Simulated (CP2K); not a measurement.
# Si2H5OF (SMILES O[SiH](F)[SiH3]): PM6

What is the vertical singlet–triplet gap of Si2H5OF at PM6? 

Program for the calculation: CP2K 2026.2.

2 further runs of the same task are left out: 2 set aside as unsound or not needed.

**1. Starting point**

Si2H5OF has 9 atoms, charge 0, and is taken as a singlet. SMILES: `O[SiH](F)[SiH3]`. Geometry: relaxed at PBE0-D4/def2-TZVP. This is one conformer, not always the lowest.

Bond lengths: O1–Si2 1.636 Å, Si2–F3 1.603 Å, Si2–Si4 2.339 Å, O1–H5 0.959 Å, Si2–H6 1.488 Å, Si4–H7 1.487 Å, Si4–H8 1.487 Å, Si4–H9 1.486 Å. Some angles: O1–Si2–F3 110.2°, O1–Si2–Si4 106.9°, F3–Si2–Si4 109.3°, O1–Si2–H6 110.6°, F3–Si2–H6 105.0°, Si4–Si2–H6 114.9°, Si2–O1–H5 118.9°, Si2–Si4–H7 109.6°, Si2–Si4–H8 109.5°, Si2–Si4–H9 110.3°.

**2. The energy at PM6**

File qs.inp:

```
&GLOBAL
  PROJECT qs
  RUN_TYPE ENERGY
  PRINT_LEVEL MEDIUM
&END

&FORCE_EVAL
  METHOD Quickstep
  &DFT
    &QS
      METHOD PM6
      EPS_DEFAULT 1.0E-10
      &SE
        &COULOMB
          CUTOFF [angstrom] 50
          RC_RANGE [angstrom] 0
        &END
        &EXCHANGE
          CUTOFF [angstrom] 50
          RC_RANGE [angstrom] 0
        &END
      &END
    &END
    ! no periodic images
    &POISSON
      PERIODIC NONE
      POISSON_SOLVER ANALYTIC
    &END
    ! SCF settings
    &SCF
      SCF_GUESS ATOMIC
      EPS_SCF 1.0E-06
      MAX_SCF 30
      &OT
        MINIMIZER DIIS
        PRECONDITIONER FULL_ALL
      &END
      &OUTER_SCF
        EPS_SCF 1.0E-06
        MAX_SCF 10
      &END
    &END
    &PRINT
      &MOMENTS
        PERIODIC F
        REFERENCE COM
        MAX_MOMENT 1
      &END
      &MO_CUBES
        NLUMO 3
        NHOMO -1
        WRITE_CUBE F
      &END
      &HIRSHFELD OFF
      &END
    &END
  &END
  &SUBSYS
    ! vacuum box
    &CELL
      ABC 11.8 10.6 12.6
      PERIODIC NONE
    &END
    &COORD
      O     -0.392500    -0.610800     1.768100
      Si    -0.831500    -0.160600     0.257700
      F     -1.775600     1.133800     0.319400
      Si     1.135000     0.371100    -0.891700
      H     -1.050500    -1.005600     2.343000
      H     -1.664600    -1.215400    -0.380600
      H      0.798700     0.860600    -2.255200
      H      1.981700    -0.845200    -1.013900
      H      1.887800     1.425600    -0.163800
    &END
    &TOPOLOGY
      &CENTER_COORDINATES
      &END
    &END
  &END
&END
```

Command:

```
OMP_NUM_THREADS=1 cp2k.psmp qs.inp > qs.out
```

The log of the run:

```text
CP2K| version string:                                       CP2K version 2026.2
[...]
 GLOBAL| Method name                                                        CP2K
[...]
 GLOBAL| Run type                                                         ENERGY
[...]
                             - Atoms:                                          9
[...]
                             - Spherical basis functions:                     31
[...]
 Number of electrons:                                                         26
[...]
     1 OT DIIS     0.15E+00    0.0     0.33227119       -31.0168260937 -3.10E+01
[...]
     8 OT DIIS     0.15E+00    0.0     0.00000089       -35.9832762047 -1.48E-09
  *** SCF run converged in     8 steps ***
  Core-core repulsion energy [eV]:                           1324.69341620347950
  Core Hamiltonian energy [eV]:                             -1617.34303261967102
  Two-electron integral energy [eV]:                        -1373.01024961332587
  Electronic energy [eV]:                                   -2303.84815742633418
  Total energy [eV]:                                         -979.15474122285457
  Atomic reference energy [eV]:                               972.47524901652741
  Heat of formation [kcal/mol]:                              -154.03276172078952
[...]
 SE_DIPOLE| Moment [Debye]          0.22968429       1.65438856      -0.42231715
 SE_DIPOLE| Derivative [a.u.]       0.00000000       0.00000000       0.00000000
 *** WARNING in qs_scf_post_se.F:140 :: Printing of MO cube files not ***
 *** implemented for Semi-Empirical method.                           ***
 ENERGY| Total FORCE_EVAL ( QS ) energy [hartree]            -35.983276204710094
[...]
```

Wall time 0.58 s (1 thread of Arm Neoverse V1, shared host).

**3. The triplet at the same level**

File job.inp:

```
&FORCE_EVAL
  METHOD Quickstep
  &DFT
    CHARGE 0
    MULTIPLICITY 3
    LSD T
    &QS
      METHOD PM6
      EPS_DEFAULT 1.0E-10
      &SE
        &COULOMB
          CUTOFF [angstrom] 50
          RC_RANGE [angstrom] 0
        &END
        &EXCHANGE
          CUTOFF [angstrom] 50
          RC_RANGE [angstrom] 0
        &END
      &END
    &END
    ! cluster boundary conditions
    &POISSON
      PERIODIC NONE
      POISSON_SOLVER ANALYTIC
    &END
    ! self-consistent field
    &SCF
      SCF_GUESS ATOMIC
      EPS_SCF 1.0E-06
      MAX_SCF 30
      &OT ON
        MINIMIZER DIIS
        PRECONDITIONER FULL_ALL
      &END
      &OUTER_SCF
        EPS_SCF 1.0E-06
        MAX_SCF 10
      &END
    &END
    ! extra output
    &PRINT
      &MOMENTS
        PERIODIC F
        REFERENCE COM
        MAX_MOMENT 1
      &END
      &MO_CUBES
        NLUMO 3
        NHOMO -1
        WRITE_CUBE F
      &END
      &HIRSHFELD OFF
      &END
    &END
  &END
  &SUBSYS
    ! box in angstrom
    &CELL
      ABC [angstrom] 11.8 10.6 12.6
      PERIODIC NONE
    &END
    &COORD
      O     -0.392500    -0.610800     1.768100
      Si    -0.831500    -0.160600     0.257700
      F     -1.775600     1.133800     0.319400
      Si     1.135000     0.371100    -0.891700
      H     -1.050500    -1.005600     2.343000
      H     -1.664600    -1.215400    -0.380600
      H      0.798700     0.860600    -2.255200
      H      1.981700    -0.845200    -1.013900
      H      1.887800     1.425600    -0.163800
    &END
    &TOPOLOGY
      &CENTER_COORDINATES
      &END
    &END
  &END
&END

&GLOBAL
  PROJECT_NAME job
  RUN_TYPE ENERGY
  PRINT_LEVEL MEDIUM
&END
```

Command:

```
OMP_NUM_THREADS=1 cp2k.psmp -i job.inp > job.out 2>&1
```

The log of the run:

```text
CP2K| version string:                                       CP2K version 2026.2
[...]
 GLOBAL| Method name                                                        CP2K
[...]
 GLOBAL| Run type                                                         ENERGY
[...]
                             - Atoms:                                          9
[...]
                             - Spherical basis functions:                     31
[...]
 Number of electrons:                                                         14
[...]
     1 OT DIIS     0.15E+00    0.0     0.15818600       -31.2371153233 -3.12E+01
[...]
    23 OT DIIS     0.15E+00    0.0     0.00000059       -35.8695927232 -8.02E-10
  *** SCF run converged in    23 steps ***
  Core-core repulsion energy [eV]:                           1324.69341620347950
  Core Hamiltonian energy [eV]:                             -1617.55056281874772
  Two-electron integral energy [eV]:                        -1366.40821950937698
  Electronic energy [eV]:                                   -2300.75467257343644
  Total energy [eV]:                                         -976.06125636995660
  Atomic reference energy [eV]:                               972.47524901652741
  Heat of formation [kcal/mol]:                               -82.69530065122828
[...]
 SE_DIPOLE| Moment [Debye]         -0.95905023       1.30374754       0.28842301
 SE_DIPOLE| Derivative [a.u.]       0.00000000       0.00000000       0.00000000
 *** WARNING in qs_scf_post_se.F:140 :: Printing of MO cube files not ***
 *** implemented for Semi-Empirical method.                           ***
 ENERGY| Total FORCE_EVAL ( QS ) energy [hartree]            -35.869592723222894
[...]
```

Run time: 1.2 s. Hardware: 1 thread of Arm Neoverse V1, shared host.

**4. Summary of results**

At PM6:

```
                                        quantity            value
                           singlet: total energy     -35.98328 Eh
                          singlet: dipole moment           1.72 D
                      singlet: heat of formation  -154.0 kcal/mol
                           triplet: total energy     -35.86959 Eh
                          triplet: dipole moment           1.64 D
                      triplet: heat of formation   -82.7 kcal/mol
vertical energy of the triplet above the singlet         3.093 eV
```

What this shows: At this shape the triplet lies 3.09 eV (298 kJ/mol) above the singlet.
